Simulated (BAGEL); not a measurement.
# PBE0/cc-pVDZ (density fitting with qzvpp-jkfit) run of C2H5AlS (SMILES C=C[S][AlH2])

What is the energy change on altering one bond length of C2H5AlS at PBE0/cc-pVDZ (density fitting with qzvpp-jkfit)? 

The calculation is run with BAGEL 1.2.2.

### 1 The structure to begin with

C2H5AlS has 9 atoms, charge 0, and is taken as a singlet. As SMILES, `C=C[S][AlH2]`. Geometry: a GFN2-xTB relaxation, a rough one for these elements and not checked as a minimum. This is one conformer, not always the lowest.

Bond lengths: C1–C2 1.328 Å, C2–S3 1.786 Å, S3–Al4 2.197 Å, C1–H5 1.078 Å, C1–H6 1.081 Å, C2–H7 1.081 Å, Al4–H8 1.535 Å, Al4–H9 1.537 Å. Angles: C1–C2–S3 124.0°, C2–S3–Al4 81.9°, C1–C2–H7 122.1°, S3–C2–H7 113.7°, C2–C1–H5 121.1°, C2–C1–H6 121.7°, S3–Al4–H8 124.1°, S3–Al4–H9 116.7°, H5–C1–H6 117.2°, H8–Al4–H9 119.2°.

### 2 The energy at PBE0/cc-pVDZ (density fitting with qzvpp-jkfit)

input.json

```json
{ "bagel" : [

{
  "title" : "molecule",
  "basis" : "cc-pvdz.json",
  "df_basis" : "qzvpp-jkfit",
  "angstrom" : true,
  "geometry" : [
    { "atom" : "C", "xyz" : [   -0.516030,    1.132670,    0.559000 ] },
    { "atom" : "C", "xyz" : [    0.745170,    0.779020,    0.341030 ] },
    { "atom" : "S", "xyz" : [    1.437720,   -0.795770,    0.820380 ] },
    { "atom" : "Al", "xyz" : [   -0.031090,   -1.535760,   -0.636000 ] },
    { "atom" : "H", "xyz" : [   -0.871430,    2.115590,    0.295890 ] },
    { "atom" : "H", "xyz" : [   -1.211430,    0.473780,    1.059710 ] },
    { "atom" : "H", "xyz" : [    1.468660,    1.462100,   -0.080960 ] },
    { "atom" : "H", "xyz" : [   -1.540960,   -1.613220,   -0.371210 ] },
    { "atom" : "H", "xyz" : [    0.519400,   -2.018410,   -1.987840 ] }
  ]
},
{ "title" : "ks", "xc_func" : "pbe0" },
{ "title" : "print", "file" : "orbitals.molden", "orbitals" : true }

]}
```

The basis set cc-pVDZ is read from a file made from the Basis Set Exchange's data (not shown).

Command:

```
$ BAGEL_NUM_THREADS=1 BAGEL input.json > input.out
```

Output:

```text
* using 1 threads per process

  ===============================================================
  ===============================================================

  *** Geometry ***

  { "atom" : "C", "xyz" : [     -0.975155,      2.140436,      1.056357 ] },
  { "atom" : "C", "xyz" : [      1.408167,      1.472134,      0.644453 ] },
  { "atom" : "S", "xyz" : [      2.716897,     -1.503787,      1.550294 ] },
  { "atom" : "Al", "xyz" : [     -0.058752,     -2.902166,     -1.201866 ] },
  { "atom" : "H", "xyz" : [     -1.646764,      3.997886,      0.559151 ] },
  { "atom" : "H", "xyz" : [     -2.289271,      0.895314,      2.002562 ] },
  { "atom" : "H", "xyz" : [      2.775365,      2.762969,     -0.152992 ] },
  { "atom" : "H", "xyz" : [     -2.911992,     -3.048544,     -0.701485 ] },
  { "atom" : "H", "xyz" : [      0.981524,     -3.814242,     -3.756473 ] },

  Number of auxiliary basis functions:      496

  Since a DF basis is specified, we compute 2- and 3-index integrals:
    o Being stored without compression. Storage requirement is 0.031 GB

  Number of basis functions:       89
  Number of electrons      :       46

    * METHOD: MOLECULE                             0.22

  *** Kohn-Sham DFT ***

    * Removing 16752 points whose weight is below 1.00e-10
    * Grid points: 117402

  === Nuclear Repulsion ===
   188.5558850690

       - DIIS with orbital gradients will be used.

  === KS iteration (pbe0 / cc-pvdz.json) ===
      0       -686.36911887          0.10424484           0.36
      1       -686.79848377          0.12914864           0.33
      2       -680.57375147          0.12295523           0.33
      3       -711.85282381          0.08708222           0.33
      4       -718.66152584          0.03308248           0.33
      5       -719.10368261          0.02191069           0.33
      6       -719.44993979          0.00598443           0.33
      7       -719.46909116          0.00295604           0.33
      8       -719.47368589          0.00055767           0.33
      9       -719.47395170          0.00017600           0.33
     10       -719.47396581          0.00007547           0.33
     11       -719.47396845          0.00002357           0.33
     12       -719.47396876          0.00000221           0.33
     13       -719.47396876          0.00000161           0.33
     14       -719.47396876          0.00000053           0.33
     15       -719.47396876          0.00000025           0.33
     16       -719.47396876          0.00000006           0.33
     17       -719.47396876          0.00000002           0.33
     18       -719.47396876          0.00000001           0.33
     19       -719.47396876          0.00000000           0.33
    * SCF iteration converged.

    * Permanent dipole moment:
           (    0.358067,    -0.458479,     0.092863) a.u.

    * METHOD: KS                                   7.28

    * METHOD: PRINT                                0.01

  ===============================================================
```

It took 7.8 s on 1 thread of Arm Neoverse V2, shared host; peak memory 0.49 GiB.

### 3 The distorted shape

input.json

```json
{ "bagel" : [

{
  "title" : "molecule",
  "basis" : "cc-pvdz.json",
  "df_basis" : "qzvpp-jkfit",
  "angstrom" : true,
  "geometry" : [
    { "atom" : "C", "xyz" : [   -0.619927,    1.368923,    0.487087 ] },
    { "atom" : "C", "xyz" : [    0.641273,    1.015273,    0.269117 ] },
    { "atom" : "S", "xyz" : [    1.437720,   -0.795770,    0.820380 ] },
    { "atom" : "Al", "xyz" : [   -0.031090,   -1.535760,   -0.636000 ] },
    { "atom" : "H", "xyz" : [   -0.975327,    2.351843,    0.223977 ] },
    { "atom" : "H", "xyz" : [   -1.315327,    0.710033,    0.987797 ] },
    { "atom" : "H", "xyz" : [    1.364763,    1.698353,   -0.152873 ] },
    { "atom" : "H", "xyz" : [   -1.540960,   -1.613220,   -0.371210 ] },
    { "atom" : "H", "xyz" : [    0.519400,   -2.018410,   -1.987840 ] }
  ]
},
{ "title" : "ks", "xc_func" : "pbe0" },
{ "title" : "print", "file" : "orbitals.molden", "orbitals" : true }

]}
```

The basis set cc-pVDZ is read from a file made from the Basis Set Exchange's data (not shown).

Command:

```
$ BAGEL_NUM_THREADS=1 BAGEL input.json > input.out
```

Output:

```text
* using 1 threads per process

  ===============================================================
  ===============================================================

  *** Geometry ***

  { "atom" : "C", "xyz" : [     -1.171492,      2.586890,      0.920461 ] },
  { "atom" : "C", "xyz" : [      1.211830,      1.918588,      0.508557 ] },
  { "atom" : "S", "xyz" : [      2.716897,     -1.503787,      1.550294 ] },
  { "atom" : "Al", "xyz" : [     -0.058752,     -2.902166,     -1.201866 ] },
  { "atom" : "H", "xyz" : [     -1.843101,      4.444339,      0.423255 ] },
  { "atom" : "H", "xyz" : [     -2.485608,      1.341768,      1.866666 ] },
  { "atom" : "H", "xyz" : [      2.579028,      3.209422,     -0.288888 ] },
  { "atom" : "H", "xyz" : [     -2.911992,     -3.048544,     -0.701485 ] },
  { "atom" : "H", "xyz" : [      0.981524,     -3.814242,     -3.756473 ] },

  Number of auxiliary basis functions:      496

  Since a DF basis is specified, we compute 2- and 3-index integrals:
    o Being stored without compression. Storage requirement is 0.031 GB

  Number of basis functions:       89
  Number of electrons      :       46

    * METHOD: MOLECULE                             0.22

  *** Kohn-Sham DFT ***

    * Removing 16290 points whose weight is below 1.00e-10
    * Grid points: 117864

  === Nuclear Repulsion ===
   180.3872085125

       - DIIS with orbital gradients will be used.

  === KS iteration (pbe0 / cc-pvdz.json) ===
      0       -683.06441659          0.10248146           0.36
      1       -683.50103144          0.15495447           0.34
      2       -671.52826765          0.11900817           0.33
      3       -704.77996021          0.09063288           0.33
      4       -715.21467682          0.07611641           0.33
      5       -719.27600612          0.01580903           0.33
      6       -719.40977337          0.00934125           0.33
      7       -719.44793549          0.00408576           0.33
      8       -719.45609401          0.00083453           0.33
      9       -719.45648456          0.00022435           0.33
     10       -719.45651455          0.00015184           0.33
     11       -719.45653205          0.00001773           0.33
     12       -719.45653222          0.00000505           0.33
     13       -719.45653223          0.00000214           0.33
     14       -719.45653224          0.00000041           0.33
     15       -719.45653224          0.00000030           0.34
     16       -719.45653224          0.00000008           0.33
     17       -719.45653224          0.00000002           0.33
     18       -719.45653224          0.00000001           0.33
    * SCF iteration converged.

    * Permanent dipole moment:
           (    0.454510,    -0.567434,     0.122774) a.u.

    * METHOD: KS                                   7.00

    * METHOD: PRINT                                0.01

  ===============================================================
```

Wall time 7.5 s (1 thread of Arm Neoverse V2, shared host); peak memory 0.49 GiB.

### 4 What came out

Level: PBE0/cc-pVDZ (density fitting with qzvpp-jkfit).

| quantity | value |
| --- | --- |
| first shape: total energy | -719.47397 Eh |
| first shape: dipole moment | 1.50 D |
| first shape: HOMO energy | -6.70 eV |
| first shape: LUMO energy | -1.27 eV |
| first shape: HOMO–LUMO gap | 5.43 eV |
| distorted shape: total energy | -719.45653 Eh |
| distorted shape: dipole moment | 1.87 D |
| distorted shape: HOMO energy | -6.82 eV |
| distorted shape: LUMO energy | -1.38 eV |
| distorted shape: HOMO–LUMO gap | 5.43 eV |
| energy change with the C2–S3 bond stretched from 1.786 to 2.054 Å | 0.474 eV |

**Reading.** With the C2–S3 bond stretched from 1.786 to 2.054 Å the energy rises by 0.47 eV (10.9 kcal/mol). The first shape isn't relaxed at this level, so the change isn't measured from a minimum.
